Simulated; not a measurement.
# MnZn3: one candidate structure, part 2 of 4

Aim: relax MnZn3 from this start, A15 type (Pm-3n, No. 223), and see where it ends.

DFT PBE, scalar-relativistic, plane waves, PAW. Earlier steps stand in the parts before.

## 3. Coarse relaxation

input.yaml reads:

```yaml
crystal:
  lattice:
    - [4.862843601, 0.0, 0.0]
    - [0.0, 4.862843601, 0.0]
    - [0.0, 0.0, 4.862843601]
  atoms:
    - { symbol: Mn, position: [0.0, 0.0, 0.0], spin: 3.85 }
    - { symbol: Mn, position: [0.5, 0.5, 0.5], spin: 3.85 }
    - { symbol: Zn, position: [0.0, 0.5, 0.25] }
    - { symbol: Zn, position: [0.0, 0.5, 0.75] }
    - { symbol: Zn, position: [0.25, 0.0, 0.5] }
    - { symbol: Zn, position: [0.75, 0.0, 0.5] }
    - { symbol: Zn, position: [0.5, 0.75, 0.0] }
    - { symbol: Zn, position: [0.5, 0.25, 0.0] }
basis:
  ecutwfc: 420
kpoints:
  mp_grid: { grid: [4, 4, 4] }
hamiltonian:
  xc: pbe
scf:
  occupations: { method: gaussian, width: 0.1 }
  lower_state_search: "off"
output:
  forces: true
  stress: true
  eigenvalues: true
  populations: true
magnetization:
  spin_polarized: true
relax:
  adjacent_minimum: "off"
  f_tol: 0.04
  max_steps: 70
  cell: { stress_tol: 0.4 }
```

Launch:

```bash
> dft run input.yaml --threads 1 --pin off --max-ram 2560MiB --backend cpu --events-out ev --progress --plain --runs-dir out
```

The log of the run:

```text
Warning: RAYON_NUM_THREADS=1 ignored (pool sized by the plan → 1); use --threads N
Engine: dft, x86_64-unknown-linux-gnu
Pseudopotentials: kind: paw
Pseudopotential: Mn, paw, valence charge 15, recommended cutoff 420 eV (normal), Mn.paw
Pseudopotential: Zn, paw, valence charge 12, recommended cutoff 420 eV (normal), Zn.paw
Functional definition: PBE
  parameter kappa = 0.804
  parameter beta = 0.06672455060314922
  exchange = pbe_x(kappa = kappa, mu = beta*pi^2/3)
  correlation = pbe_c(beta = beta)
Crystal: 8 atoms, lattice volume = 114.993 Å³
Basis set: ecut = 420 eV, 2301 PW (Γ), exchange–correlation on 72×72×72 points (8 copies of the dense FFT grid, shifted against one another)
Bands: 66, of which v1, the nominal top of the filled ones, is band 51 counted from 1 (50 counted from 0)
Symmetry: 48 space group operations
Space group: Pm-3n (ITA 223), of the structure as read, at distance tolerance 4.9e-5 Å
Magnetic group: BNS 223.104 (UNI 1606), of the structure as read, at distance tolerance 4.9e-5 Å
k-points: 10 of 64
Non-local potential: Mn, projectors of the file, l = 0: 3, l = 1: 2, l = 2: 3, l = 3: 1
Non-local potential: Zn, projectors of the file, l = 0: 2, l = 1: 2, l = 2: 3, l = 3: 1
PAW form: soft (Blöchl's): semilocal exchange-correlation on the pseudo side does not see the compensation charge
PAW one-centre angular grid: Mn, 590 points (default); XC on 64 Gauss nodes
PAW one-centre angular grid: Zn, 590 points (default); XC on 64 Gauss nodes
Initial density: superposition of atomic densities (chi_scale 0.1, normalization cell)
Starting moments: Σ|m| = 7.7 μB on 2 of 8 sites
Initial wavefunctions: pseudopotential atomic-orbital guess
Functional: x = pbe(κ = 0.804, μ = 0.2195149727645171), c = pbe(β = 0.06672455060314922)
SCF iter   1: F=—  HF=-27713.900825 eV  |F-HF|=—  |Δ(HF+E_count)|=         —  Δρ=9.67e-2 (↑4.77e-2 ↓9.67e-2)  dr2=2.85e1  dr2_m=9.04e-1  M=6.035 μB ∫|m|=6.325 μB  β_m=0.30  ethr=3.10e-3  ⟨swp⟩=7.2  Hψ=4997  notcnv=0  defer=8
preconditioner: auto → Kerker (q_TF=auto, 2.674 Å⁻¹)  [metal: Δε(μ)=0.055 eV  Ē_g=8.970 eV  σ=0.100 eV  W_gap=0.29  n_scr=32 (ndim 8)  ℏωp=32.1 eV  f_vac=0.000  D(μ)=8.05/eV (n_scr^D=80)]
spin=Collinear: Kerker preconditioning applied to the charge; magnetization (m = ρ↑ − ρ↓) channel mixes plain (no charge-response kernel on spin).
SCF iter   2: F=—  HF=-27711.136122 eV  |F-HF|=—  |Δ(HF+E_count)|=    2.76e0  Δρ=3.48e-2 (↑3.48e-2 ↓1.85e-2)  dr2=2.09e0  dr2_m=1.04e-1  M=7.435 μB ∫|m|=7.749 μB  β_m=0.30  ethr=3.10e-3  ⟨swp⟩=3.0  Hψ=2766  notcnv=0  defer=146
SCF iter   3: F=—  HF=-27710.726358 eV  |F-HF|=—  |Δ(HF+E_count)|=   4.10e-1  Δρ=1.43e-2 (↑1.40e-2 ↓1.43e-2)  dr2=1.09e0  dr2_m=6.03e-2  M=7.012 μB ∫|m|=7.493 μB  β_m=0.30  ethr=2.04e-3  ⟨swp⟩=2.6  Hψ=1899  notcnv=0  defer=135
Mixer restart at iter 3: flushing history
spin-set hold released at iteration 3 (the charge has settled, or the pull on large starting moments outlasts its swing): the magnetisation degrees of freedom join the quasi-Newton model from the next iteration; the mixer history was flushed
SCF iter   4: F=—  HF=-27710.561216 eV  |F-HF|=—  |Δ(HF+E_count)|=   1.65e-1  Δρ=1.16e-2 (↑1.16e-2 ↓8.95e-3)  dr2=5.26e-1  dr2_m=2.02e-2  M=7.102 μB ∫|m|=7.588 μB  β_m=0.63  ethr=1.07e-3  ⟨swp⟩=1.5  Hψ=1491  notcnv=0  defer=135
SCF iter   5: F=—  HF=-27710.427986 eV  |F-HF|=—  |Δ(HF+E_count)|=   1.33e-1  Δρ=1.04e-2 (↑9.13e-3 ↓1.04e-2)  dr2=5.24e-1  dr2_m=2.22e-3  M=6.964 μB ∫|m|=7.561 μB  β_m=0.50  ethr=5.16e-4  ⟨swp⟩=2.8  Hψ=2474  notcnv=0  defer=138
SCF iter   6: F=—  HF=-27710.371818 eV  |F-HF|=—  |Δ(HF+E_count)|=   5.62e-2  Δρ=5.43e-3 (↑2.65e-3 ↓5.43e-3)  dr2=3.94e-2  dr2_m=5.79e-3  M=7.273 μB ∫|m|=7.774 μB  β_m=0.75  ethr=5.14e-4  ⟨swp⟩=2.2  Hψ=1656  notcnv=0  defer=138
SCF iter   7: F=—  HF=-27710.380392 eV  |F-HF|=—  |Δ(HF+E_count)|=   8.57e-3  Δρ=2.17e-3 (↑2.17e-3 ↓1.62e-3)  dr2=7.05e-3  dr2_m=6.47e-4  M=7.274 μB ∫|m|=7.778 μB  β_m=0.58  ethr=3.86e-5  ⟨swp⟩=2.2  Hψ=2239  notcnv=0  defer=138
SCF iter   8: F=—  HF=-27710.377791 eV  |F-HF|=—  |Δ(HF+E_count)|=   2.60e-3  Δρ=1.04e-3 (↑1.04e-3 ↓3.32e-4)  dr2=2.12e-3  dr2_m=1.63e-4  M=7.287 μB ∫|m|=7.788 μB  β_m=0.74  ethr=6.91e-6  ⟨swp⟩=2.0  Hψ=1863  notcnv=0  defer=138
SCF iter   9: F=—  HF=-27710.377793 eV  |F-HF|=—  |Δ(HF+E_count)|=   1.66e-6  Δρ=5.03e-4 (↑5.03e-4 ↓9.42e-5)  dr2=3.46e-4  dr2_m=5.86e-5  M=7.307 μB ∫|m|=7.804 μB  β_m=0.87  ethr=2.08e-6  ⟨swp⟩=1.4  Hψ=1208  notcnv=0  defer=138
SCF iter  10: F=—  HF=-27710.377849 eV  |F-HF|=—  |Δ(HF+E_count)|=   5.63e-5  Δρ=3.66e-4 (↑1.43e-4 ↓3.66e-4)  dr2=3.05e-4  dr2_m=1.85e-5  M=7.333 μB ∫|m|=7.823 μB  β_m=0.93  ethr=3.39e-7  ⟨swp⟩=2.0  Hψ=1436  notcnv=0  defer=138
SCF iter  11: F=—  HF=-27710.377828 eV  |F-HF|=—  |Δ(HF+E_count)|=   2.07e-5  Δρ=1.06e-4 (↑4.33e-5 ↓1.06e-4)  dr2=2.85e-5  dr2_m=1.43e-6  M=7.331 μB ∫|m|=7.821 μB  β_m=0.81  ethr=2.99e-7  ⟨swp⟩=1.8  Hψ=1234  notcnv=0  defer=138
SCF iter  12: F=—  HF=-27710.377828 eV  |F-HF|=—  |Δ(HF+E_count)|=   9.34e-7  Δρ=3.66e-5 (↑1.38e-5 ↓3.66e-5)  dr2=3.34e-6  dr2_m=1.77e-7  M=7.331 μB ∫|m|=7.821 μB  β_m=0.91  ethr=2.80e-8  ⟨swp⟩=1.9  Hψ=1271  notcnv=0  defer=138
SCF iter  13: F=—  HF=-27710.377827 eV  |F-HF|=—  |Δ(HF+E_count)|=   2.03e-7  Δρ=8.48e-6 (↑7.34e-6 ↓8.48e-6)  dr2=3.13e-7  dr2_m=1.81e-9  M=7.330 μB ∫|m|=7.821 μB  β_m=0.73  ethr=3.28e-9  ⟨swp⟩=1.8  Hψ=1239  notcnv=0  defer=138
SCF iter  14: F=-27710.377827 eV  HF=-27710.377827 eV  |F-HF|=3.78e-10  |Δ(HF+E_count)|=   2.42e-8  Δρ=8.36e-7 (↑6.50e-7 ↓8.36e-7)  dr2=1.60e-9  dr2_m=2.09e-10  M=7.330 μB ∫|m|=7.821 μB  ethr=9.80e-11  ⟨swp⟩=11.0  Hψ=6419  notcnv=0
SCF 1 converged in 14 iterations: F = -27710.377827 eV  dr2 = 1.60e-9
relax step   1: F+E_penalty+E_count = -27710.37782732 eV  Δ(F+E_penalty+E_count) = +0.000e0 eV  max|allowed force component| = 1.789e-17 eV/Å  Δτ_max = 0.0000 Å  P = +4.476 GPa  Ω = 114.993 Å³  (14 SCF iters, dr2 threshold 1.00e-7 eV, accepted)
[... 21 lines left out ...]
relax step   2: F+E_penalty+E_count = -27710.45859916 eV  Δ(F+E_penalty+E_count) = -8.077e-2 eV  max|allowed force component| = 5.553e-17 eV/Å  Δτ_max = 0.0000 Å  P = +1.966 GPa  Ω = 119.198 Å³  energy of the carried Pulay correction = -3.058e-3 eV  (10 SCF iters, dr2 threshold 8.00e-7 eV, accepted)
[... 14 lines left out ...]
relax step   3: F+E_penalty+E_count = -27710.47697944 eV  Δ(F+E_penalty+E_count) = -1.838e-2 eV  max|allowed force component| = 7.689e-17 eV/Å  Δτ_max = 0.0000 Å  P = -0.035 GPa  Ω = 122.713 Å³  energy of the carried Pulay correction = -5.532e-3 eV  (8 SCF iters, dr2 threshold 8.00e-7 eV, accepted)
[... 12 lines left out ...]
relax step   4: F+E_penalty+E_count = -27710.48230646 eV  Δ(F+E_penalty+E_count) = -5.327e-3 eV  max|allowed force component| = 4.182e-17 eV/Å  Δτ_max = 0.0000 Å  P = -0.041 GPa  Ω = 122.713 Å³  stress off target by 4.09e-2 GPa  SCF on the basis re-selected at this cell (its energy is not comparable with the rows above)  (7 SCF iters)
basis re-selected at this cell: Δ(F+E_penalty+E_count) = -5.327e-3 eV, ΔP = -0.006 GPa vs the last step (what re-selecting the basis moved, of the pressure what is left beyond the Pulay correction that the steps carried, after the strain that the cell walked since its last selection, with what the two solves' SCF thresholds leave and, on support functions, any second-order correction that the steps lacked; it is no measure of the basis error at this ecutwfc). This SCF's stress stands 4.09e-2 GPa from its target on what of the cell is left free (relax.cell.stress_tol is 4.00e-1 GPa) and its largest allowed force component is 4.18e-17 eV/Å (relax.f_tol is 4.00e-2 eV/Å): within both
SCF converged after 7 iterations
Magnetization: 8.0397 μB (55.0198 up, 46.9802 down)
Absolute magnetization: 8.3405 μB (∫|ρ↑−ρ↓|, with the PAW one-centre terms)
Spin contamination: 0.3528 ħ² per cell (⟨S²⟩ above its minimum at these occupations)
Per-site moments (μB) at R_I (Å): [(3.7499273726373965, 1.1458986227085597), (3.7499273726373956, 1.1458986227085597), (0.00552542809786065, 1.0249228862798891), (0.005525428097860674, 1.0249228862798891), (0.005525428097861339, 1.0249228862798891), (0.00552542809786055, 1.0249228862798891), (0.005525428097860883, 1.0249228862798891), (0.005525428097860897, 1.0249228862798891)]
Free energy (F): -27710.482306 eV
Harris-Foulkes:  -27710.482306 eV  (|F-HF|=1.08e-9)
Internal energy: -27710.452974 eV  (E = F + TS)
E sigma→0 (E₀):  -27710.467640 eV
Entropy (-TS):   -0.029332 eV (-3.667 meV/atom)
Fermi energy:    11.497566 eV
--- Per-component energies (eV) ---
  E_band       = -231.626581
  E_kinetic    = 1388.109374
  E_local      = -13249.482293  (includes V_loc(G=0)·N_el)
  E_nonlocal   = 4157.737161
  E_hartree    = 5514.985481
  E_xc         = -1050.540214
  E_vxc        = -602.346731  (∫ρ·V_xc dr)
  E_paw        = -13554.403318  (= ΣΔE_a)
  E_vpaw       = -2955.611052  (= ΣTr[D̂ρ^β])
  E_aug_tail   = -0.002112  (compensation charges beyond the density's cutoff)
  E_ewald      = -10916.857053
  E_smearing   = -0.029332  (= −TS)
  E_closure    = 0.000000  (closes the sum)
  Σ components = -27710.482306   (vs F -27710.482306, Δ=0.00e0)
--- Forces (eV/Å), atoms counted from 1 ---
  atom   1  Mn     0.00000000    -0.00000000    -0.00000000
  atom   2  Mn    -0.00000000    -0.00000000     0.00000000
  atom   3  Zn     0.00000000     0.00000000    -0.00000000
  atom   4  Zn    -0.00000000    -0.00000000     0.00000000
  atom   5  Zn     0.00000000     0.00000000    -0.00000000
  atom   6  Zn     0.00000000    -0.00000000     0.00000000
  atom   7  Zn     0.00000000    -0.00000000    -0.00000000
  atom   8  Zn    -0.00000000    -0.00000000     0.00000000
  max |Σ_I F_I| component: 8.30e-17 eV/Å
--- Stress (GPa, compression-positive) ---
       -0.040876       0.000000      -0.000000
        0.000000      -0.040876      -0.000000
       -0.000000      -0.000000      -0.040876
  P = ⅓ Tr σ = -0.0409 GPa (-0.409 kbar)
--- Band table (eV; the first three rows and the last of 20) ---
  k-point 0 ↑: bands = ["-69.7178", "-69.7177", "-38.4684", "-38.4684", "-38.4684", "-38.4678", "-38.4678", "-38.4678", "1.8277", "3.4669", "3.4669", "3.7303", "3.8050", "3.8050", "3.8050", "3.9909", "4.0536", "4.0536", "4.0536", "4.1585", "4.2938", "4.2938", "4.2938", "4.2951", "4.2951", "4.5839", "4.5839", "4.5839", "4.7231", "4.7231", "4.7721", "4.7721", "4.7721", "4.7739", "4.7739", "4.7739", "4.7854", "4.7854", "4.7854", "6.8438", "6.8438", "8.6438", "8.6438", "8.6438", "8.6584", "8.6584", "8.6584", "8.7768", "8.7768", "8.9865", "8.9865", "8.9865", "9.9978", "11.0444", "11.0444", "14.2779", "14.2779", "15.1841", "15.1841", "15.1841", "15.2016", "15.2016", "15.2016", "16.5049", "16.5049", "16.5049"]
[... 3 lines left out ...]
--- Relaxed structure (3 steps of the walk, 3 accepted, 1 SCFs on fresh bases) ---
  F+E_penalty+E_count = -27710.48230646 eV   max|allowed force component| = 4.182e-17 eV/Å   (the final SCF, on the basis selected at the relaxed cell)
  cell:  # Å, volume = 122.7133 Å³
    - [4.969323084993403, 2.246918268451775e-34, 1.9259299443872356e-34]
    - [9.629649721936178e-35, 4.969323084993403, -6.419766481290786e-35]
    - [5.777789833161708e-34, -6.419766481290786e-35, 4.969323084993403]
  atoms:
    - { symbol: Mn, position: [-1.190213215390787e-34, 1.934870010461973e-34, -2.6635404061929875e-35] }
    - { symbol: Mn, position: [0.5, 0.5, 0.5] }
    - { symbol: Zn, position: [3.5623886013516275e-34, 0.5, 0.25] }
    - { symbol: Zn, position: [2.9683133742588267e-34, 0.5, 0.75] }
    - { symbol: Zn, position: [0.25, -1.6295813520948388e-34, 0.5] }
    - { symbol: Zn, position: [0.75, -9.694977664361697e-35, 0.5] }
    - { symbol: Zn, position: [0.5, 0.75, -5.633916541656997e-35] }
    - { symbol: Zn, position: [0.5, 0.25, -3.6536657846809904e-35] }
--- Löwdin populations: 8 sites ---
  site symbol       q [e]    m [muB]
     0     Mn     15.0964     3.9350
     1     Mn     15.0964     3.9350
     2     Zn     11.4038    -0.0033
     3     Zn     11.4038    -0.0033
     4     Zn     11.4038    -0.0033
     5     Zn     11.4038    -0.0033
     6     Zn     11.4038    -0.0033
     7     Zn     11.4038    -0.0033
  spilling = 0.033181 (of n_electrons = 102.000000)
```

Run time: 32 s. Hardware: 1 thread of Intel Xeon 6975P-C (Granite Rapids), shared host; peak memory 0.55 GiB.

The steps of the relaxation:

| step | E - E(step 1) (eV/cell) | largest force component (eV/Å) | pressure (GPa) | volume (Å³) |
| --- | --- | --- | --- | --- |
| 1 | 0.0000 | 0.0000 | 4.48 | 114.99 |
| 2 | -0.0808 | 0.0000 | 1.97 | 119.20 |
| 3 | -0.0992 | 0.0000 | -0.03 | 122.71 |
| 4 | -0.1045 | 0.0000 | -0.04 | 122.71 |

Step 1 is the start. Step 4 repeats the geometry before it on a plane-wave basis chosen anew for that cell, so its energy need not be comparable with the rows above.

|  | before | after | change |
| --- | --- | --- | --- |
| a (Å) | 4.863 | 4.969 | +2.2 % |
| b (Å) | 4.863 | 4.969 | +2.2 % |
| c (Å) | 4.863 | 4.969 | +2.2 % |
| volume (Å³/atom) | 14.37 | 15.34 | +6.7 % |
| shortest distance (Å) | 2.431 | 2.485 | +2.2 % |
| space group (0.01 Å) | Pm-3n | Pm-3n | same |

The run keeps the 48 symmetry operations of the start, so it could not have lowered the symmetry.

Site by site:

```
atom  moment in the atom's sphere (μB)  Löwdin electrons
 Mn1                              3.75             15.10
 Mn2                              3.75             15.10
 Zn3                              0.01             11.40
 Zn4                              0.01             11.40
 Zn5                              0.01             11.40
 Zn6                              0.01             11.40
 Zn7                              0.01             11.40
 Zn8                              0.01             11.40
```

The Löwdin counts miss 3.39 of the 102 electrons, which the atomic orbitals do not span, so they are no charges.

(Continued in part 3 of 4.)
